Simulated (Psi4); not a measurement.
# C2H3BFN (SMILES FB1C=NC1): HF/def2-SVP

What is the vertical singlet–triplet gap of C2H3BFN at HF/def2-SVP? The job is set up through a Python script.

The calculation is run with Psi4 1.11.

2 further runs of the same task are left out: 2 set aside as unsound or not needed. Runs told in other sessions of the task aren't counted.

## (1) The structure to begin with

C2H3BFN has 8 atoms, charge 0, and is taken as a singlet. SMILES: `FB1C=NC1`. The coordinates come from a PBE0-D4/def2-TZVP relaxation.

Bond lengths: F1–B2 1.312 Å, B2–C3 1.553 Å, C3–N4 1.291 Å, B2–C5 1.580 Å, N4–C5 1.510 Å, C3–H6 1.087 Å, C5–H7 1.093 Å, C5–H8 1.090 Å. Some angles: F1–B2–C3 135.6°, F1–B2–C5 135.3°, C3–B2–C5 86.1°, B2–C3–N4 90.7°, C3–N4–C5 99.2°, B2–C5–N4 82.2°, B2–C3–H6 145.8°, N4–C3–H6 122.6°, B2–C5–H7 120.5°, B2–C5–H8 118.9°.

## (2) A single-point energy at HF/def2-SVP

c2h3bfn.py reads:

```python
import psi4

psi4.set_memory(2200000000)
psi4.set_num_threads(1)
psi4.core.set_output_file('c2h3bfn.out', False)

mol = psi4.geometry("""
0 1
F
B 1 1.311859
C 2 1.553241 1 135.61418
N 3 1.290611 2 90.66778 1 151.06682
C 4 1.510305 3 99.22961 2 11.08004
H 3 1.08709 4 122.5784 5 -177.30916
H 5 1.092518 4 113.04483 3 -130.87369
H 5 1.090386 7 109.00334 4 122.73864
symmetry c1
""")

psi4.set_options(dict(basis='def2-SVP', puream=True, e_convergence=1e-09, d_convergence=1e-08, scf_type='pk'))

result = psi4.energy('hf')
print('E =', round(result, 9))
```

Started as:

```sh
$ python c2h3bfn.py
```

c2h3bfn.out:

```text
[...]
  Running in c1 symmetry.
[...]
  Nuclear repulsion =  145.302492501054076
[...]
  Multiplicity = 1
[...]
  Nalpha       = 18
  Nbeta        = 18
[...]
    Number of basis functions: 85
[...]
   @RHF iter   1:  -255.77723350319579   -6.91232e-01   4.24085e-03 ADIIS/DIIS
[...]
   @RHF iter  14:  -255.85036923416197   -4.94538e-12   5.96762e-09 DIIS
[...]
    Orbital Energies [Eh]
    ---------------------
    Doubly Occupied:
       1A    -26.313281     2A    -15.595976     3A    -11.268194
       4A    -11.251296     5A     -7.685216     6A     -1.608771
       7A     -1.258736     8A     -0.929357     9A     -0.812024
      10A     -0.754970    11A     -0.711662    12A     -0.702147
      13A     -0.693384    14A     -0.608561    15A     -0.579027
      16A     -0.473269    17A     -0.439664    18A     -0.408483
[...]
  @RHF Final Energy:  -255.85036923416197
   => Energetics <=
    Nuclear Repulsion Energy =            145.3024925010540755
    One-Electron Energy =                -638.1176843889888914
    Two-Electron Energy =                 236.9648226537728419
    Total Energy =                       -255.8503692341619740
[...]
 Multipole Moments:
 ------------------------------------------------------------------------------------
     Multipole            Electronic (a.u.)      Nuclear  (a.u.)        Total (a.u.)
 ------------------------------------------------------------------------------------
 L = 1.  Multiply by 2.5417464519 to convert [e a0] to [Debye]
 Dipole X            :         -1.1181618            0.7829571           -0.3352047
 Dipole Y            :         -0.9265234            1.0314399            0.1049165
 Dipole Z            :         -4.6826068            4.5216606           -0.1609462
 Magnitude           :                                                    0.3863591
[...]
```

The script printed:

```text
E = -255.850369234
```

It took 4.8 s on 1 thread of Intel Xeon Platinum 8259CL at 2.50GHz (Skylake/Cascade Lake), shared host; peak memory 0.28 GiB.

## (3) The triplet

c2h3bfn.xyz reads:

```xyz
8
C2H3BFN
F      0.213200    -1.007300     1.918400
B     -0.024100    -0.304800     0.836200
C      0.319000     1.128500     0.345800
N      0.303900     0.728600    -0.881200
C     -0.301700    -0.640600    -0.682300
H      0.656500     2.120900     0.633900
H      0.257100    -1.432700    -1.186200
H     -1.331600    -0.649700    -1.040300
```

job.py reads:

```python
import psi4

psi4.set_memory('2200 MB')
psi4.set_num_threads(1)
psi4.set_output_file('c2h3bfn.out', False)

with open('c2h3bfn.xyz') as f:
    atoms = ''.join(f.readlines()[2:])
mol = psi4.geometry('0 3\n' + atoms + 'symmetry c1\nno_reorient\nno_com')

psi4.set_options({
    'basis': 'def2-SVP',
    'reference': 'uhf',
    'puream': True,
    'e_convergence': 1e-09,
    'd_convergence': 1e-08,
    'scf_type': 'pk',
    'maxiter': 100,
})

e_tot, wfn = psi4.energy("hf", return_wfn=True)
psi4.oeprop(wfn, "DIPOLE", "MULLIKEN_CHARGES", "LOWDIN_CHARGES")
print(f'hf energy: {e_tot:.10f} Eh')
```

Started as:

```sh
$ python job.py
```

c2h3bfn.out (excerpt; [...] marks lines left out):

```text
[...]
  Running in c1 symmetry.
[...]
  Nuclear repulsion =  145.302480494240513
[...]
  Multiplicity = 3
[...]
  Nalpha       = 19
  Nbeta        = 17
[...]
    Number of basis functions: 85
[...]
   @UHF iter   1:  -255.66182818734740   -5.75828e-01   4.37890e-03 ADIIS/DIIS
[...]
   @UHF iter  23:  -255.75760884775440   -3.46745e-12   6.53772e-09 DIIS
[...]
   @S^2 Observed:                2.018948995E+00
[...]
  @UHF Final Energy:  -255.75760884775440
   => Energetics <=
    Nuclear Repulsion Energy =            145.3024804942405126
    One-Electron Energy =                -638.0717864330838438
    Two-Electron Energy =                 237.0116970910889336
    Total Energy =                       -255.7576088477543976
  UHF NO Occupations:
  HONO-2 :   17  A 1.9952827
  HONO-1 :   18  A 1.0000000
  HONO-0 :   19  A 1.0000000
  LUNO+0 :   20  A 0.0047173
  LUNO+1 :   21  A 0.0025670
[...]
 Multipole Moments:
 ------------------------------------------------------------------------------------
     Multipole            Electronic (a.u.)      Nuclear  (a.u.)        Total (a.u.)
 ------------------------------------------------------------------------------------
 L = 1.  Multiply by 2.5417464519 to convert [e a0] to [Debye]
 Dipole X            :         -7.1306286            6.8245569           -0.3060717
 Dipole Y            :          4.7700832           -4.7689129            0.0011703
 Dipole Z            :        -22.6286882           22.0466788           -0.5820094
 Magnitude           :                                                    0.6575836
[...]
  Mulliken Charges: (a.u.)
   Center  Symbol    Alpha    Beta     Spin     Total
       1     F     4.61606  4.59847  0.01759 -0.21454
       2     B     2.44768  2.17326  0.27442  0.37906
       3     C     3.34388  2.80740  0.53648 -0.15128
       4     N     4.21525  3.02450  1.19075 -0.23975
       5     C     2.99953  2.98074  0.01879  0.01973
       6     H     0.46045  0.47553 -0.01508  0.06402
       7     H     0.46137  0.47281 -0.01144  0.06583
       8     H     0.45578  0.46729 -0.01152  0.07693
   Total alpha = 19.00000, Total beta = 17.00000, Total charge = -0.00000
[...]
```

Standard output:

```text
hf energy: -255.7576088478 Eh
```

It took 6 s on 1 thread of Intel Xeon Platinum 8259CL at 2.50GHz (Skylake/Cascade Lake), shared host; peak memory 0.28 GiB.

## (4) Outcome

At HF/def2-SVP:

| quantity | value |
| --- | --- |
| singlet: total energy | -255.85037 Eh |
| singlet: dipole moment | 0.98 D |
| singlet: HOMO energy | -11.12 eV |
| singlet: LUMO energy | 2.44 eV |
| singlet: HOMO–LUMO gap | 13.56 eV |
| triplet: total energy | -255.75761 Eh |
| triplet: dipole moment | 1.67 D |
| triplet: HOMO energy (highest over α and β) | -7.43 eV |
| triplet: LUMO energy (lowest over α and β) | 0.83 eV |
| triplet: ⟨S²⟩ | 2.019 |
| vertical energy of the triplet above the singlet | 2.524 eV |

At this shape the triplet lies 2.52 eV (58 kcal/mol) above the singlet. Mulliken charges (triplet) run from -0.24 on N4 to +0.38 on B2; they depend strongly on the basis.
